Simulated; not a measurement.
# CH6BNSi: ladder of methods at one geometry, by script

Wanted for CH6BNSi: a ladder of methods at one geometry. SMILES: NC1B[SiH2]1.

Computed with an electronic-structure code through its Python package. The levels of theory stand in the script.

**1. The structure**

Bond lengths: N1–C2 1.390 Å, C2–B3 1.587 Å, C2–Si4 1.782 Å, B3–Si4 2.093 Å, N1–H5 1.059 Å, N1–H6 1.076 Å, C2–H7 1.139 Å, B3–H8 1.136 Å, Si4–H9 1.489 Å, Si4–H10 1.429 Å. Angles (14 of 18 angles, heavy atoms first): N1–C2–B3 111.9°, N1–C2–Si4 114.0°, B3–C2–Si4 76.6°, C2–B3–Si4 55.9°, C2–Si4–B3 47.5°, N1–C2–H7 115.5°, B3–C2–H7 117.8°, Si4–C2–H7 115.3°, C2–N1–H5 111.5°, C2–N1–H6 111.4°, C2–B3–H8 149.9°, Si4–B3–H8 153.6°, C2–Si4–H9 114.5°, C2–Si4–H10 120.2°.

The script holds or builds the structure itself.

**2. The code**

Input file methods.py:

```python
"""CH6BNSi at several levels of theory."""

from pathlib import Path

import dft
from ase import Atoms
import numpy as np


def main() -> None:
    atoms = Atoms(["N", "C", "B", "Si", "H", "H", "H", "H", "H", "H"], positions=[
        (-0.4462, 1.3792, 0.0274),
        (0.3116, 0.2567, 0.3406),
        (-0.5982, -0.9788, 0.7454),
        (0.5245, -0.8754, -1.0184),
        (0.1199, 2.0898, -0.5172),
        (-0.7522, 1.9061, 0.9143),
        (1.2466, 0.4533, 0.9614),
        (-1.2416, -1.5169, 1.5122),
        (-0.5657, -0.8347, -2.0312),
        (1.4844, -1.9305, -0.9316),
    ])
    geometry = dft.Crystal.molecule_from_ase(atoms)

    base = geometry.calculation().basis(gaussian="def2-SVP")

    print("functional    E (Ha)        dipole (D)   HOMO (eV)  LUMO (eV)")
    for name in ["b3lyp", "pbe0", "cam_b3lyp", "revpbe", "blyp"]:
        r = base.functional(name).forces().orbitals().run(threads=1, runs_dir="runs").report
        lines = Path(r["orbitals_path"]).read_text().splitlines()
        field_of = lambda key: [line.split("=")[1].strip() for line in lines if line.startswith(key)]
        orbitals = [(27.211386 * float(e), s, float(n)) for e, s, n in zip(field_of("Ene="), field_of("Spin="), field_of("Occup="))]
        homo = max(e for e, _, n in orbitals if n > 0.5)
        lumo = min(e for e, _, n in orbitals if n < 0.5)
        dipole = 4.803205 * np.linalg.norm(r["charge_distribution"]["dipole_moment_e_ang"])
        print(f"{name:10s} {r['free_energy_ev'] / 27.211386246:14.6f} {dipole:9.3f} {homo:11.3f} {lumo:10.3f}")


if __name__ == "__main__":
    main()
```

**3. The input behind the calls**

The engine receives this input (first run):

```yaml
crystal:
  periodic: [false, false, false]
  atoms:
    - { symbol: "N", position_ang: [-0.4462, 1.3792, 0.0274] }
    - { symbol: C, position_ang: [0.3116, 0.2567, 0.3406] }
    - { symbol: B, position_ang: [-0.5982, -0.9788, 0.7454] }
    - { symbol: Si, position_ang: [0.5245, -0.8754, -1.0184] }
    - { symbol: H, position_ang: [0.1199, 2.0898, -0.5172] }
    - { symbol: H, position_ang: [-0.7522, 1.9061, 0.9143] }
    - { symbol: H, position_ang: [1.2466, 0.4533, 0.9614] }
    - { symbol: H, position_ang: [-1.2416, -1.5169, 1.5122] }
    - { symbol: H, position_ang: [-0.5657, -0.8347, -2.0312] }
    - { symbol: H, position_ang: [1.4844, -1.9305, -0.9316] }
basis:
  gaussian:
    orbitals: def2-SVP
hamiltonian:
  xc: b3lyp
output:
  orbitals: {}
  forces: true
```

**4. Running it**

On the command line:

```sh
python methods.py
```

Output:

```text
functional    E (Ha)        dipole (D)   HOMO (eV)  LUMO (eV)
b3lyp         -410.515608     2.088      -5.179     -1.861
pbe0          -410.221156     2.138      -5.395     -1.712
cam_b3lyp     -410.420083     2.126      -6.548     -0.430
revpbe        -410.397600     2.097      -4.371     -2.658
blyp          -410.421115     2.061      -4.224     -2.531
```

Wall time 9.2 s (1 thread of Intel Xeon 6975P-C (Granite Rapids), shared host); peak memory 0.26 GiB.

**5. What changed from run to run**

The engine's inputs for some of the other runs:

Run 3, against run 1:

```diff
@@ -18 +18 @@
-  xc: b3lyp
+  xc: cam_b3lyp
```

Run 4, against run 1:

```diff
@@ -18 +18 @@
-  xc: b3lyp
+  xc: revpbe
```

Run 5, against run 1:

```diff
@@ -18 +18 @@
-  xc: b3lyp
+  xc: blyp
```

Lines on the test bed's own set-up are left out of the output.

**6. What each run gave**

The 5 runs, in the order started:

```tsv
run	functional	energy (eV)	SCF cycles	CPU time (s)
1	b3lyp	-11170.6988	17	1.8
2	pbe0	-11162.6863	19	2
3	cam_b3lyp	-11168.0994	18	2.2
4	revpbe	-11167.4876	19	1.3
5	blyp	-11168.1275	19	1.4
```

Totals hang on method, basis and potentials, so only like runs compare.

The fields below are those of run 1.

**7. Pictures from the orbitals**

The fields below are evaluated on a grid from the run's orbitals.

Frontier orbitals at B3LYP/def2-SVP, with the share of their density that lies nearest to each atom:

```tsv
orbital	energy (eV)	lies on
HOMO-1	-7.03	N1 61 %; H7 8 %; B3 7 %
HOMO	-5.18	B3 36 %; Si4 26 %; C2 7 %
LUMO	-1.86	B3 62 %; H8 15 %
```

ELF in a plane through or near 6 of the atoms.

Values, 10 rows by 14 columns:
```
0.00 0.00 0.00 0.00 0.00 0.00 0.00 0.00 0.00 0.00 0.00 0.00 0.00 0.00
0.00 0.00 0.00 0.00 0.00 0.00 0.01 0.08 0.15 0.02 0.00 0.00 0.00 0.00
0.00 0.00 0.00 0.00 0.00 0.03 0.34 0.98 1.00 0.85 0.03 0.00 0.00 0.00
0.00 0.00 0.00 0.04 0.01 0.04 0.61 0.86 0.91 0.64 0.23 0.04 0.00 0.00
0.00 0.00 0.38 0.98 0.95 0.17 0.61 0.55 0.44 0.94 0.67 0.19 0.01 0.00
0.00 0.00 0.10 0.63 0.80 0.23 0.72 0.64 0.15 0.13 0.47 0.15 0.02 0.00
0.00 0.00 0.00 0.47 0.98 0.90 0.06 0.51 0.16 0.13 0.34 0.12 0.02 0.00
0.00 0.00 0.00 0.21 0.85 0.32 0.01 0.36 0.64 0.55 0.20 0.03 0.00 0.00
0.00 0.00 0.00 0.00 0.00 0.00 0.00 0.04 0.12 0.08 0.01 0.00 0.00 0.00
0.00 0.00 0.00 0.00 0.00 0.00 0.00 0.00 0.00 0.00 0.00 0.00 0.00 0.00
```
The map spans 9.9 Å across and 9.9 Å up, centred on the molecule. Atoms in the plane (x, y in Å): N1 (-1.4, -0.3), B3 (0.6, 1.2), Si4 (1.2, -0.7), H5 (-1.8, -1.3), H6 (-2.2, 0.4), H8 (0.7, 2.3).

On the surface of density 0.002 e/bohr³ the electrostatic potential runs from -1.38 V near N1 to 1.40 V near B3.

**8. Outcome**

| quantity | value |
| --- | --- |
| runs compared | 5 |
| HOMO-LUMO gap of the mean field (B3LYP/def2-SVP) | 3.32 eV |

All 5 runs converged (17 to 19 cycles). Caveats:
- The geometry is a force-field or estimated start, not a minimum of this method, and the basis set is short of its limit. A lower total doesn't mark the better method: functionals have no common bound, and MP2 and coupled cluster aren't variational.
- b3lyp holds the VWN-RPA fit, as in Gaussian; the form of ORCA and Turbomole is b3lyp5.
- Levels such as HOMO and LUMO are orbital energies: with these approximate functionals they aren't the ionisation energy and electron affinity, and their gap isn't the fundamental gap.
